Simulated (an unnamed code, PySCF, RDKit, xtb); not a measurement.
**Which structure has the formula InSiCO?**

Only the formula InSiCO is given (odd number of electrons). Aim: find the structure of lowest free energy at 298.15 K, then its properties.

Plan: many cheap relaxations first (GFN2-xTB), then density-functional screening, relaxation at B3LYP-D3(BJ)/def2-SVP, vibrations and a final energy. The numbers are computed, not measured.

6 further runs of the same task are left out: 6 set aside as unsound or not needed.

### Step 1. Candidates

A program enumerates the bonding patterns with one Lewis structure each (two rings at most, one unusual centre or charged pair), with their diastereomers. O–O, O–halogen and N–halogen bonds and N–N–N chains are not drawn. That gives 15 candidates.

c067 O=[Si]=[C][In]; c131 [In][C]1=[Si]O1; c220 [C]#[Si][In+][O-]; c416 O=[Si-]1=[C][In+]1; c520 [C]1=[Si]2[O][In]12; c558 O=[C]1[Si][In]1; c580 [Si]=[C]1[O][In]1; c616 O=C=[Si][In]; c672 [Si-]1=[C]2[In][O+]12; c822 [O-][In+][C]#[Si]; c858 [C]#[Si][O][In]; c906 [In][Si]1=[C]O1; c910 [Si]#C[O][In]; c925 [C]#[Si-]1[O][In+]1; c929 [O]1[C]2=[Si][In]12.

Candidates are built by distance geometry, with a force field where one applies, in up to four conformers (letters a to d). 6 starts with atoms placed at random are added, to find patterns that the rules miss.

### Step 2. Search with GFN2-xTB

All 36 starts are relaxed the same way. One of them, c416a (enumerated, embedded by distance geometry and UFF), in full:

Contents of start.xyz:

```xyz
4
c416a
C     -0.069596    -3.124432     3.512177
In     1.647490    -1.894908     3.305972
O     -1.393022    -2.057745     0.878275
Si    -0.428397    -2.351572     2.114735
```

Launch:

```console
$ xtb start.xyz --gfn 2 --opt --uhf 1
```

Output, shortened:

```text
* xtb version 6.7.1
[...]
          :  # basis functions                  28          :
[...]
          :  # electrons                        17          :
[...]
          :  Hamiltonian                  GFN2-xTB          :
[...]
          :  net charge                          0          :
          :  unpaired electrons                  1          :
[...]
   *** convergence criteria satisfied after 15 iterations ***
[...]
   *** GEOMETRY OPTIMIZATION CONVERGED AFTER 26 ITERATIONS ***
[...]
   *** convergence criteria satisfied after 3 iterations ***
[...]
         ::                     SUMMARY                     ::
         :::::::::::::::::::::::::::::::::::::::::::::::::::::
         :: total energy              -9.085059850908 Eh    ::
         :: gradient norm              0.000365775639 Eh/a0 ::
         :: HOMO-LUMO gap              3.216256223006 eV    ::
         ::.................................................::
         :: SCC energy                -9.159287793908 Eh    ::
         :: -> isotropic ES            0.037668947488 Eh    ::
         :: -> anisotropic ES          0.017277323814 Eh    ::
         :: -> anisotropic XC         -0.035101943281 Eh    ::
         :: -> dispersion             -0.003006815201 Eh    ::
         :: repulsion energy           0.074227943000 Eh    ::
         :: add. restraining           0.000000000000 Eh    ::
         :: total charge               0.000000000000 e     ::
         :::::::::::::::::::::::::::::::::::::::::::::::::::::
[...]
         9        1.4974           -0.2964467              -8.0667 (HOMO)
        10                         -0.1782515              -4.8505 (LUMO)
[...]
     #   Z          covCN         q      C6AA      α(0)
     1   6 C        1.723    -0.306    40.908    10.351
     2  49 In       0.838     0.329   522.201    59.962
     3   8 O        0.771    -0.376    21.236     6.176
     4  14 Si       1.659     0.353   187.428    29.112
[...]
     #   Z sym  total        # sym  WBO       # sym  WBO       # sym  WBO
 ---------------------------------------------------------------------------
     1   6 C    2.808 --     4 Si   1.831     2 In   0.879
     2  49 In   1.058 --     1 C    0.879     4 Si   0.180
     3   8 O    2.285 --     4 Si   2.186
     4  14 Si   4.196 --     3 O    2.186     1 C    1.831     2 In   0.180
 ---------------------------------------------------------------------------
[...]
molecular dipole:
                 x           y           z       tot (Debye)
 q only:        1.983       0.064       1.581
   full:        1.990       0.116       1.491       6.328
molecular quadrupole (traceless):
[...]
          | TOTAL ENERGY               -9.085059850908 Eh   |
          | GRADIENT NORM               0.000365775639 Eh/α |
          | HOMO-LUMO GAP               3.216256223006 eV   |
           -------------------------------------------------
[...]
```

### Step 3. What the search left

36 of the 36 relaxations converged; 25 ended on a minimum already found. 

| label | start | SMILES after | spin | energy (kcal/mol) | note |
| --- | --- | --- | --- | --- | --- |
| c067b | drawn and random | O=[Si]=[C][In] | doublet | 0.0 |  |
| c416b | drawn and random | O=[Si]=[C][In] | doublet | 0.0 | bonds changed |
| c580a | drawn | [C]1[O][In][Si]1 ‡ | doublet | 0.1 | bonds changed |
| c925a | drawn | [C]#[Si][O][In] | doublet | 1.3 | bonds changed |
| c211 | random and drawn | [Si]1[C]2[In][O]12 ‡ | doublet | 8.5 |  |
| c520a | drawn | [Si]1[C]2[In][O]12 ‡ | doublet | 8.9 | bonds changed |
| c906a | drawn and random | [C]1[O][In][Si]1 ‡ | doublet | 12.5 | bonds changed |
| c910b | drawn | [Si]#C[O][In] | doublet | 16.7 |  |
| c822a | drawn | [O][In]1[C][Si]1 ‡ | doublet | 88.7 | bonds changed |
| c220a | drawn | [C][Si][In][O] ‡ | doublet | 99.5 |  |
| c220b | drawn | [C][Si][In][O] ‡ | doublet | 100.4 |  |

‡ marks the bonded skeleton alone, with all bonds drawn single: no Lewis structure was assigned that passes a check against the bond lengths.

GFN2-xTB has no spin polarisation, so it can't rank spin states and is rough for open shells.

### Step 4. Second filter: single points

A choice of the minima (the low ones first, few conformers of a pattern, up to a cap) and the lowest that fell apart get a single point at r2SCAN-D4/def2-SVP on the tight-binding geometry, and one at HF/STO-3G for comparison. The first, c067b:

Contents of input.yaml:

```yaml
crystal:
  periodic: [false, false, false]
  atoms:
    - {symbol: C, position_ang: [0.492004, -2.387843, 2.690655]}
    - {symbol: In, position_ang: [2.610885, -2.440939, 3.480919]}
    - {symbol: O, position_ang: [-2.482120, -2.106940, 1.404820]}
    - {symbol: Si, position_ang: [-1.098091, -2.230658, 1.996548]}
basis:
  gaussian: {orbitals: def2-SVP}
magnetization: {spin_polarized: true, initial_magnetization: 1}
hamiltonian: {xc: r2scan, dispersion: d4}
scf: {lower_state_search: "off"}
output: {orbitals: {seedname: orbitals}}
```

Launch:

```console
$ dft run input.yaml --threads 1 --pin off --max-ram 2610MiB --events-out events.jsonl --progress --plain --runs-dir runs
```

Output, shortened:

```text
Warning: RAYON_NUM_THREADS=1 ignored (pool sized by the plan → 1); use --threads N
Functional definition: r2SCAN
  name "r2SCAN"
[...]
813 factors; their error is unknown
[...]
mean field -16126.73819081 eV, -592.6466974164 hartree, gradient 5.6e-6 eV, S^2 0.758675; 0 other end points of the search recorded, 0 dependent functions left out
reference -16126.73820547 eV, -592.6466979554 hartree; 25, 24 occupied and 47, 48 virtual orbitals, 813 factors
Total energy: -16126.76614339 eV, -592.6477246549 hartree
Checks for a lower state left out: stability, starts, cluster_reference, orbital_swaps, neighbouring_geometries, increment
```

Wall time 38 s (1 thread of Intel Xeon 6975P-C (Granite Rapids), shared host).

Relative energies in kcal/mol, each column from its lowest structure that stays in one piece:

| label | SMILES | spin | GFN2-xTB | HF/STO-3G | r2SCAN-D4/def2-SVP |
| --- | --- | --- | --- | --- | --- |
| c580a | [C]1[O][In][Si]1 ‡ | doublet | 0.1 | 0.0 | 0.0 |
| c910b | [Si]#C[O][In] | doublet | 16.7 | 10.1 | 29.0 |
| c520a | [Si]1[C]2[In][O]12 ‡ | doublet | 8.9 | 5.5 | 36.9 |
| c211 | [Si]1[C]2[In][O]12 ‡ | doublet | 8.5 | 7.1 | 40.6 |
| c067b | O=[Si]=[C][In] | doublet | 0.0 | 75.6 | 42.7 |
| c416b | O=[Si]=[C][In] | doublet | 0.0 | 75.1 | 42.8 |
| c906a | [C]1[O][In][Si]1 ‡ | doublet | 12.5 | 28.9 | 45.0 |
| c925a | [C]#[Si][O][In] | doublet | 1.3 | 87.6 | 60.6 |

‡ marks the bonded skeleton alone, with all bonds drawn single: no Lewis structure was assigned that passes a check against the bond lengths.

### Step 5. Patterns that tight binding lost

Some ordinary bonding patterns rearranged or fell apart under GFN2-xTB. Their starts are relaxed at r2SCAN-D4/def2-SVP instead (label ending in r). The first, c520ar:

Contents of input.yaml:

```yaml
crystal:
  periodic: [false, false, false]
  atoms:
    - {symbol: C, position_ang: [0.022728, -1.797938, 1.774370]}
    - {symbol: In, position_ang: [1.301301, -2.704743, 2.479520]}
    - {symbol: O, position_ang: [-0.138238, -2.904660, 3.073910]}
    - {symbol: Si, position_ang: [-1.459017, -1.977916, 2.392287]}
basis:
  gaussian:
    orbitals: def2-SVP
magnetization:
  spin_polarized: true
  initial_magnetization: 1
hamiltonian:
  xc: r2scan
  dispersion: d4
relax:
  f_tol: 0.01
output: {orbitals: {seedname: orbitals}}
```

Launch:

```console
$ dft run input.yaml --threads 1 --pin off --max-ram 2610MiB --events-out events.jsonl --progress --plain --runs-dir runs
```

Output, shortened:

```text
Warning: RAYON_NUM_THREADS=1 ignored (pool sized by the plan → 1); use --threads N
[...]
[... 2 set-up lines as earlier in the session ...]
[...]
813 factors; their error is unknown
[...]
mean field -16117.97411876 eV, -592.3246237090 hartree, gradient 9.0e-5 eV, S^2 0.755331; 1 other end points of the search recorded, 0 dependent functions left out
[...]
reference -16117.97413391 eV, -592.3246242661 hartree; 25, 24 occupied and 47, 48 virtual orbitals, 813 factors
relax step   1: F+E_penalty+E_count = -16117.99959076 eV  Δ(F+E_penalty+E_count) = +0.000e0 eV  max|allowed force component| = 3.451e1 eV/Å  Δτ_max = 0.0000 Å  (58 SCF iters, accepted)
[...]
relax step   7: F+E_penalty+E_count = -16127.10700306 eV  Δ(F+E_penalty+E_count) = -9.527e-2 eV  max|allowed force component| = 7.045e-1 eV/Å  Δτ_max = 0.0955 Å  (46 SCF iters, accepted)
[...]
relax step  26: F+E_penalty+E_count = -16127.55107282 eV  Δ(F+E_penalty+E_count) = -8.309e-6 eV  max|allowed force component| = 6.946e-3 eV/Å  Δτ_max = 0.0014 Å  (37 SCF iters, accepted)
813 factors; their error is unknown
[...]
mean field -16127.52456255 eV, -592.6755960449 hartree, gradient 1.6e-5 eV, S^2 0.757274; 4 other end points of the search recorded, 0 dependent functions left out
[...]
reference -16127.52457654 eV, -592.6755965592 hartree; 25, 24 occupied and 47, 48 virtual orbitals, 813 factors
Total energy: -16127.55108682 eV, -592.6765707937 hartree
Atom 0 at     0.022468    -2.798661     2.920698 Å, force     0.006946    -0.000777    -0.000397 eV/Å
Atom 1 at     1.871565    -2.153993     1.696987 Å, force    -0.002284    -0.000988     0.001507 eV/Å
Atom 2 at    -1.159873    -2.867054     3.311194 Å, force    -0.002802    -0.000451     0.000825 eV/Å
Atom 3 at    -1.007386    -1.565548     1.791209 Å, force    -0.001861     0.002216    -0.001935 eV/Å
Dipole moment:     0.359598     0.092723    -0.200751 e Å
```

Run time: 2.8 min. Hardware: 1 thread of Intel Xeon 6975P-C (Granite Rapids), shared host.

Energies at r2SCAN-D4/def2-SVP after that relaxation, from the lowest structure of the screen (which was not relaxed at this level):

| label | SMILES | spin | energy (kcal/mol) |
| --- | --- | --- | --- |
| c520ar | [O]1[C]2[In][Si]12 ‡ | doublet | 24.6 |

‡ marks the bonded skeleton alone, with all bonds drawn single: no Lewis structure was assigned that passes a check against the bond lengths.

### Step 6. Relaxing the best candidates

3 candidates are relaxed at B3LYP-D3(BJ)/def2-SVP (chosen among the lowest in one piece). The first, c580a:

Contents of input.yaml:

```yaml
basis:
  gaussian: {orbitals: def2-SVP}
crystal:
  periodic: [false, false, false]
  atoms:
    - symbol: C
      position_ang: [-0.670662, -2.082904, 1.991877]
    - symbol: In
      position_ang: [1.465931, -2.655340, 3.133053]
    - symbol: O
      position_ang: [0.353380, -1.779714, 1.337677]
    - symbol: Si
      position_ang: [-1.459690, -2.903861, 3.346440]
magnetization: {spin_polarized: true, initial_magnetization: 1}
hamiltonian: {xc: {name: B3LYP}, dispersion: d3bj}
relax: {f_tol: 0.003}
```

Launch:

```console
$ dft run input.yaml --threads 1 --pin off --max-ram 2610MiB --events-out events.jsonl --progress --plain --runs-dir runs
```

Output, shortened:

```text
Warning: RAYON_NUM_THREADS=1 ignored (pool sized by the plan → 1); use --threads N
[...]
Functional definition: B3LYP
  name "B3LYP"
[...]
844 factors; integrals over basis functions are off by at most 3.4e-4 eV
[...]
mean field -16131.23145549 eV, -592.8118218480 hartree, gradient 1.9e-5 eV, S^2 0.754417; 2 other end points of the search recorded, 0 dependent functions left out
[...]
reference -16131.23166767 eV, -592.8118296454 hartree; 25, 24 occupied and 47, 48 virtual orbitals, 844 factors
relax step   1: F+E_penalty+E_count = -16131.46741980 eV  Δ(F+E_penalty+E_count) = +0.000e0 eV  max|allowed force component| = 2.315e0 eV/Å  Δτ_max = 0.0000 Å  (55 SCF iters, accepted)
[...]
relax step   3: F+E_penalty+E_count = -16131.85549577 eV  Δ(F+E_penalty+E_count) = -1.784e-1 eV  max|allowed force component| = 1.415e0 eV/Å  Δτ_max = 0.1988 Å  (46 SCF iters, accepted)
[...]
relax step  11: F+E_penalty+E_count = -16132.02094228 eV  Δ(F+E_penalty+E_count) = -6.815e-6 eV  max|allowed force component| = 2.208e-3 eV/Å  Δτ_max = 0.0010 Å  (37 SCF iters, accepted)
844 factors; integrals over basis functions are off by at most 4.0e-4 eV
[...]
mean field -16131.74147763 eV, -592.8305648157 hartree, gradient 5.3e-6 eV, S^2 0.753960; 6 other end points of the search recorded, 0 dependent functions left out
[...]
reference -16131.74168160 eV, -592.8305723116 hartree; 25, 24 occupied and 47, 48 virtual orbitals, 844 factors
Total energy: -16132.02114625 eV, -592.8408424482 hartree
Atom 0 at    -0.553376    -2.073988     1.885553 Å, force     0.000121     0.000938     0.001277 eV/Å
Atom 1 at     1.606038    -2.925060     3.651029 Å, force    -0.000465     0.000059    -0.000158 eV/Å
Atom 2 at    -0.118049    -1.550595     0.930214 Å, force     0.000720     0.000225    -0.002208 eV/Å
Atom 3 at    -1.245653    -2.872176     3.342251 Å, force    -0.000376    -0.001222     0.001089 eV/Å
Dipole moment:     0.436777    -0.152437     0.319677 e Å
```

Wall time 37 s (1 thread of Intel Xeon 6975P-C (Granite Rapids), shared host).

Energy change by step (eV): 0.0000, -0.2097, -0.3881, -0.0785, -0.4763, -0.5154, -0.5457, -0.5526, -0.5534, -0.5535, -0.5535.

After the run. Bond lengths: C1–O3 1.173 Å, C1–Si4 1.800 Å, In2–Si4 2.869 Å. Angles: O3–C1–Si4 179.2°, C1–Si4–In2 73.3°.

### Step 7. Ranking at B3LYP-D3(BJ)/def2-SVP

| label | spin | r2SCAN-D4/def2-SVP (kcal/mol) | B3LYP-D3(BJ)/def2-SVP, relaxed (kcal/mol) | time | note |
| --- | --- | --- | --- | --- | --- |
| c580a | doublet | 0.0 | 0.0 | 37 s | rearranged to O=C=[Si][In] |
| c910b | doublet | 29.0 | 22.2 | 2.3 min |  |
| c520ar | doublet | 24.6 | 35.2 | 31 s | rearranged to [In][C]1[O][Si]1 ‡ |

‡ marks the bonded skeleton alone, with all bonds drawn single: no Lewis structure was assigned that passes a check against the bond lengths.

c580a: Bond lengths: C1–O3 1.173 Å, C1–Si4 1.800 Å, In2–Si4 2.869 Å. Angles: O3–C1–Si4 179.2°, C1–Si4–In2 73.3°.

c910b: Bond lengths: C1–O3 1.239 Å, In2–O3 2.170 Å, C1–Si4 1.725 Å. Angles: C1–O3–In2 179.8°, O3–C1–Si4 180.0°.

c520ar: Bond lengths: C1–In2 2.307 Å, C1–O3 1.255 Å, C1–Si4 1.946 Å. Angles: In2–C1–O3 167.8°, In2–C1–Si4 94.8°, O3–C1–Si4 73.0°. A long bond or contact: O3–Si4 1.983 Å.

### Step 8. Vibrations and thermal terms

The lowest few in one piece go on as finalists. Harmonic vibrations at B3LYP-D3(BJ)/def2-SVP test each finalist and give the zero-point energy and the thermal terms. The first, c580a:

Contents of input.yaml:

```yaml
basis:
  gaussian:
    orbitals: def2-SVP
crystal:
  periodic: [false, false, false]
  atoms:
    - {symbol: C, position_ang: [-0.553376, -2.073988, 1.885553]}
    - {symbol: In, position_ang: [1.606038, -2.925060, 3.651029]}
    - {symbol: O, position_ang: [-0.118049, -1.550595, 0.930214]}
    - {symbol: Si, position_ang: [-1.245653, -2.872176, 3.342251]}
phonons: {}
scf:
  lower_state_search: off
magnetization:
  spin_polarized: true
  initial_magnetization: 1
hamiltonian:
  xc: {name: B3LYP}
  dispersion: d3bj
```

Launch:

```console
$ dft run input.yaml --threads 1 --pin off --max-ram 2610MiB --events-out events.jsonl --progress --plain --runs-dir runs
```

Output, shortened:

```text
Warning: RAYON_NUM_THREADS=1 ignored (pool sized by the plan → 1); use --threads N
[... 2 set-up lines as earlier in the session ...]
[...]
843 factors; integrals over basis functions are off by at most 4.0e-4 eV
[...]
mean field -16131.74147557 eV, -592.8305647402 hartree, gradient 1.5e-6 eV, S^2 0.753960; 0 other end points of the search recorded, 0 dependent functions left out
[...]
reference -16131.74168288 eV, -592.8305723585 hartree; 25, 24 occupied and 47, 48 virtual orbitals, 843 factors
[...]
843 factors; integrals over basis functions are off by at most 4.0e-4 eV
[...]
mean field -16131.74141919 eV, -592.8305626682 hartree, gradient 1.6e-6 eV, S^2 0.753949; 0 other end points of the search recorded, 0 dependent functions left out
[...]
reference -16131.74162649 eV, -592.8305702865 hartree; 25, 24 occupied and 47, 48 virtual orbitals, 843 factors
[...]
843 factors; integrals over basis functions are off by at most 4.0e-4 eV
mean field -16131.74140491 eV, -592.8305621434 hartree, gradient 1.7e-6 eV, S^2 0.753967; 0 other end points of the search recorded, 0 dependent functions left out
[...]
reference -16131.74161221 eV, -592.8305697615 hartree; 25, 24 occupied and 47, 48 virtual orbitals, 843 factors
Total energy: -16132.02114755 eV, -592.8408424957 hartree
Atom 0 at    -0.553376    -2.073988     1.885553 Å, force     0.000100     0.000954     0.001241 eV/Å
Atom 1 at     1.606038    -2.925060     3.651029 Å, force    -0.000481     0.000045    -0.000131 eV/Å
Atom 2 at    -0.118049    -1.550595     0.930214 Å, force     0.000716     0.000235    -0.002224 eV/Å
Atom 3 at    -1.245653    -2.872176     3.342251 Å, force    -0.000336    -0.001233     0.001114 eV/Å
Dipole moment:     0.436783    -0.152434     0.319673 e Å
Vibrations: 52.57 198.13 353.38 458.67 619.92 1922.69 cm⁻¹, zero-point energy 0.223504 eV
Checks for a lower state left out: stability, starts, cluster_reference, orbital_swaps, neighbouring_geometries, increment
```

It took 45 s on 1 thread of Intel Xeon 6975P-C (Granite Rapids), shared host.

### Step 9. Thermal terms of the finalists

At 298.15 K and 1 atm, ideal gas, rigid rotor and harmonic oscillator:

| label | SMILES | spin | point group | lowest mode (cm⁻¹) | zero-point (kcal/mol) | G − E (kcal/mol) |
| --- | --- | --- | --- | --- | --- | --- |
| c580a | O=C=[Si][In] | doublet | Cs | 53 | 5.2 | -14.8 |
| c910b | [Si]#C[O][In] | doublet | C∞v | 48 | 4.9 | -13.9 |
| c520ar | [In][C]1[O][Si]1 ‡ | doublet | Cs | 58 | 4.0 | -16.2 |

‡ marks the bonded skeleton alone, with all bonds drawn single: no Lewis structure was assigned that passes a check against the bond lengths.

### Step 10. Energies at the top level

Each finalist gets a single point at CCSD(T)/def2-SVP.

c580a, CCSD(T)/def2-SVP:

Contents of input.yaml:

```yaml
crystal:
  periodic: [false, false, false]
  atoms:
    - {symbol: C, position_ang: [-0.553376, -2.073988, 1.885553]}
    - {symbol: In, position_ang: [1.606038, -2.925060, 3.651029]}
    - {symbol: O, position_ang: [-0.118049, -1.550595, 0.930214]}
    - {symbol: Si, position_ang: [-1.245653, -2.872176, 3.342251]}
basis:
  gaussian:
    orbitals: def2-SVP
magnetization:
  spin_polarized: true
  initial_magnetization: 1
correlation:
  method: ccsd_t
  frozen_orbitals: {C: 1, O: 1, Si: 5, In: 4}
scf:
  omitted_lower_state_checks: [cluster_reference]
```

Launch:

```console
$ dft run input.yaml --threads 1 --pin off --max-ram 2610MiB --events-out events.jsonl --progress --plain --runs-dir runs
```

Output, shortened:

```text
Warning: RAYON_NUM_THREADS=1 ignored (pool sized by the plan → 1); use --threads N
Functional definition: HF
  name "HF"
[...]
777 factors; integrals over basis functions are off by at most 7.6e-4 eV
[...]
mean field -16072.39755406 eV, -590.6497158494 hartree, gradient 5.3e-6 eV, S^2 0.859969; 13 other end points of the search recorded, 0 dependent functions left out
11 core orbitals not correlated: weight in the atoms' cores, before any rotation towards them, 1.000 or more for the frozen orbitals, at most 0.000 for the correlated occupied ones
reference -16072.39755406 eV, -590.6497158494 hartree; 14, 13 occupied and 47, 48 virtual orbitals, 777 factors
second order -12.06005881 eV of doubles, -0.00000000 eV of singles
cycle   1  -12.01439437 eV  change    4.6e-2 eV  update   1.4e-1
[...]
cycle  13  -12.73804674 eV  change   -2.4e-5 eV  update   2.7e-5
perturbative correction -0.64393458 eV, -0.0236641594 hartree
Total energy: -16085.77953538 eV, -591.1414945922 hartree
Checks for a lower state left out: cluster_reference
```

It took 18 s on 1 thread of Intel Xeon 6975P-C (Granite Rapids), shared host.

### Step 11. c580a at MP2/def2-TZVPP

Contents of input.yaml:

```yaml
crystal:
  periodic: [false, false, false]
  atoms:
    - symbol: C
      position_ang: [-0.553376, -2.073988, 1.885553]
    - symbol: In
      position_ang: [1.606038, -2.925060, 3.651029]
    - symbol: O
      position_ang: [-0.118049, -1.550595, 0.930214]
    - symbol: Si
      position_ang: [-1.245653, -2.872176, 3.342251]
basis:
  gaussian:
    orbitals: def2-TZVPP
magnetization:
  spin_polarized: true
  initial_magnetization: 1
correlation:
  method: mp2
  frozen_orbitals: {C: 1, O: 1, Si: 5, In: 4}
```

Launch:

```console
$ dft run input.yaml --threads 1 --pin off --max-ram 2610MiB --events-out events.jsonl --progress --plain --runs-dir runs
```

Output, shortened:

```text
Warning: RAYON_NUM_THREADS=1 ignored (pool sized by the plan → 1); use --threads N
[... 2 set-up lines as earlier in the session ...]
[...]
1147 factors; integrals over basis functions are off by at most 1.0e-3 eV
[...]
mean field -16079.06280581 eV, -590.8946593334 hartree, gradient 3.9e-6 eV, S^2 0.936709; 13 other end points of the search recorded, 0 dependent functions left out
11 core orbitals not correlated: weight in the atoms' cores, before any rotation towards them, 1.000 or more for the frozen orbitals, at most 0.000 for the correlated occupied ones
reference -16079.06280581 eV, -590.8946593334 hartree; 14, 13 occupied and 129, 130 virtual orbitals, 1147 factors
second order -19.90694653 eV of doubles, -0.00000000 eV of singles
Total energy: -16098.96975234 eV, -591.6262261249 hartree
```

It took 46 s on 1 thread of Intel Xeon 6975P-C (Granite Rapids), shared host.

[end of part 1 of 2]
